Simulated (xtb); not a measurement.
# GFN1-xTB run of CH2F3Ga (SMILES [H][Ga]([H])[C](F)(F)F)

What is the electronic atomisation energy of CH2F3Ga at GFN1-xTB? 

Program for the calculation: xtb 6.7.1.

## 1. The structure to begin with

CH2F3Ga: 7 atoms, total charge 0, spin state singlet. SMILES: `[H][Ga]([H])[C](F)(F)F`. The shape comes from GFN2-xTB, which is rough for such elements, and wasn't checked as a minimum.

Bond lengths: Ga1–C4 2.032 Å, C4–F5 1.417 Å, C4–F6 1.322 Å, C4–F7 1.392 Å, Ga1–H2 1.556 Å, Ga1–H3 1.556 Å. Angles: Ga1–C4–F5 85.4°, Ga1–C4–F6 156.2°, Ga1–C4–F7 91.0°, F5–C4–F6 105.9°, F5–C4–F7 101.4°, F6–C4–F7 106.7°, H2–Ga1–C4 116.3°, H3–Ga1–C4 113.6°, H2–Ga1–H3 129.3°.

## 2. Energy and gradient at GFN1-xTB

coord

```
$coord angs
     0.5910600     0.9908200    -0.0143500  Ga
     2.1292000     0.8583000     0.1786800  H
    -0.3340900     2.2130800     0.2555300  H
    -0.4227900    -0.7348200    -0.3650400  C
     0.4013400    -1.2913600     0.6448800  F
    -0.8593900    -1.7569800    -1.0816600  F
    -1.5053300    -0.2790400     0.3819500  F
$end
```

The run is started by

```console
xtb coord --chrg 0 --gfn1 --grad > out.txt 2> xtb.err
```

Output:

```text
* xtb version 6.7.1
[...]
          :  # basis functions                  30          :
[...]
          :  # electrons                        30          :
[...]
          :  Hamiltonian                  GFN1-xTB          :
[...]
          :  net charge                          0          :
          :  unpaired electrons                  0          :
[...]
   *** convergence criteria satisfied after 9 iterations ***
[...]
         ::                     SUMMARY                     ::
         :::::::::::::::::::::::::::::::::::::::::::::::::::::
         :: total energy             -19.935474857736 Eh    ::
         :: gradient norm              0.030931152636 Eh/a0 ::
         :: HOMO-LUMO gap              6.083201619716 eV    ::
         ::.................................................::
         :: SCC energy               -19.972326786253 Eh    ::
         :: -> electrostatic           0.052257416180 Eh    ::
         :: repulsion energy           0.038268878069 Eh    ::
         :: dispersion energy         -0.001416949552 Eh    ::
         :: halogen bond corr.         0.000000000000 Eh    ::
         :: add. restraining           0.000000000000 Eh    ::
         :: total charge               0.000000000000 e     ::
         :::::::::::::::::::::::::::::::::::::::::::::::::::::
[...]
        15        2.0000           -0.4437441             -12.0749 (HOMO)
        16                         -0.2201905              -5.9917 (LUMO)
[...]
          | TOTAL ENERGY              -19.935474857736 Eh   |
          | GRADIENT NORM               0.030931152636 Eh/α |
          | HOMO-LUMO GAP               6.083201619716 eV   |
           -------------------------------------------------
[...]
```

Standard error:

```text
normal termination of xtb
```

Wall time 0.03 s (1 thread of Arm Neoverse N1, shared host).

## 3. The C atom: a single-point energy at GFN1-xTB

struc.xyz

```xyz
1
GaH2(CF3)
C      0.000000     0.000000     0.000000
```

Run the same way, it converges to -1.73932 Eh (log not shown).

## 4. The F atom: the energy at GFN1-xTB

input.inp

```
$chrg 0
$spin 1
$end
```

geom.xyz

```xyz
1
start
F      0.00000000     0.00000000     0.00000000
```

The run is started by

```console
xtb --gfn 1 --json --input input.inp --sp --parallel 1 -- geom.xyz | tee geom.out
```

Output:

```text
* xtb version 6.7.1
[...]
          :  # basis functions                   4          :
[...]
          :  # electrons                         7          :
[...]
          :  Hamiltonian                  GFN1-xTB          :
[...]
          :  net charge                          0          :
          :  unpaired electrons                  1          :
[...]
   *** convergence criteria satisfied after 3 iterations ***
[...]
         ::                     SUMMARY                     ::
         :::::::::::::::::::::::::::::::::::::::::::::::::::::
         :: total energy              -4.996944852086 Eh    ::
         :: gradient norm              0.000000000000 Eh/a0 ::
         :: HOMO-LUMO gap              0.000000000000 eV    ::
         ::.................................................::
         :: SCC energy                -4.996944852086 Eh    ::
         :: -> electrostatic           0.000000000000 Eh    ::
         :: repulsion energy           0.000000000000 Eh    ::
         :: dispersion energy          0.000000000000 Eh    ::
         :: halogen bond corr.         0.000000000000 Eh    ::
         :: add. restraining           0.000000000000 Eh    ::
         :: total charge               0.000000000000 e     ::
         :::::::::::::::::::::::::::::::::::::::::::::::::::::
[...]
         4        1.6667           -0.6348231             -17.2744 (HOMO)
      -------------------------------------------------------------
[...]
          | TOTAL ENERGY               -4.996944852086 Eh   |
          | GRADIENT NORM               0.000000000000 Eh/α |
          | HOMO-LUMO GAP              17.274415000000 eV   |
           -------------------------------------------------
[...]
```

Standard error:

```text
normal termination of xtb
```

It took 0.022 s on 1 thread of Arm Neoverse N1, shared host.

## 5. The Ga atom: a single-point energy at GFN1-xTB

struc.xyz

```xyz
1
Ga
Ga     0.00000     0.00000     0.00000
```

Run the same way, it converges to -1.15596 Eh (log not shown).

## 6. The H atom: the energy at GFN1-xTB

struc.tmol

```
$coord
      0.000000000000      0.000000000000      0.000000000000  h
$end
```

Run the same way, it converges to -0.40143 Eh (log not shown).

## 7. Outcome

At GFN1-xTB:

| quantity | value |
| --- | --- |
| molecule: total energy | -19.93547 Eh |
| molecule: dipole moment | 3.24 D |
| molecule: HOMO energy | -12.07 eV |
| molecule: LUMO energy | -5.99 eV |
| molecule: HOMO–LUMO gap | 6.08 eV |
| molecule: dispersion energy | -3.72 kJ/mol |
| molecule: largest force on an atom | 1.145 eV/Å |
| C atom: total energy | -1.73932 Eh |
| C atom: dipole moment | 0.00 D |
| C atom: HOMO energy (partly filled) | -10.05 eV |
| C atom: LUMO energy | -10.05 eV |
| F atom: total energy | -4.99694 Eh |
| F atom: dipole moment | 0.00 D |
| F atom: HOMO energy (partly filled) | -17.27 eV |
| Ga atom: total energy | -1.15596 Eh |
| Ga atom: dipole moment | 0.00 D |
| Ga atom: HOMO energy (partly filled) | -4.86 eV |
| Ga atom: LUMO energy | -4.86 eV |
| H atom: total energy | -0.40143 Eh |
| H atom: dipole moment | 0.00 D |
| H atom: HOMO energy (partly filled) | -10.92 eV |
| electronic atomisation energy | 33.919 eV |

What this shows: The method runs without spin polarisation, so open shells lack the exchange term that lowers high spin: such energies come out too high. The largest force (molecule) is 1.14 eV/Å: the shape isn't a stationary point for this species at this level. Taking the molecule apart into free atoms costs 33.92 eV (782 kcal/mol), before zero-point energy and without spin-orbit coupling. Tight-binding and semi-empirical models aren't fitted to free atoms, so this value can be far from the true one.
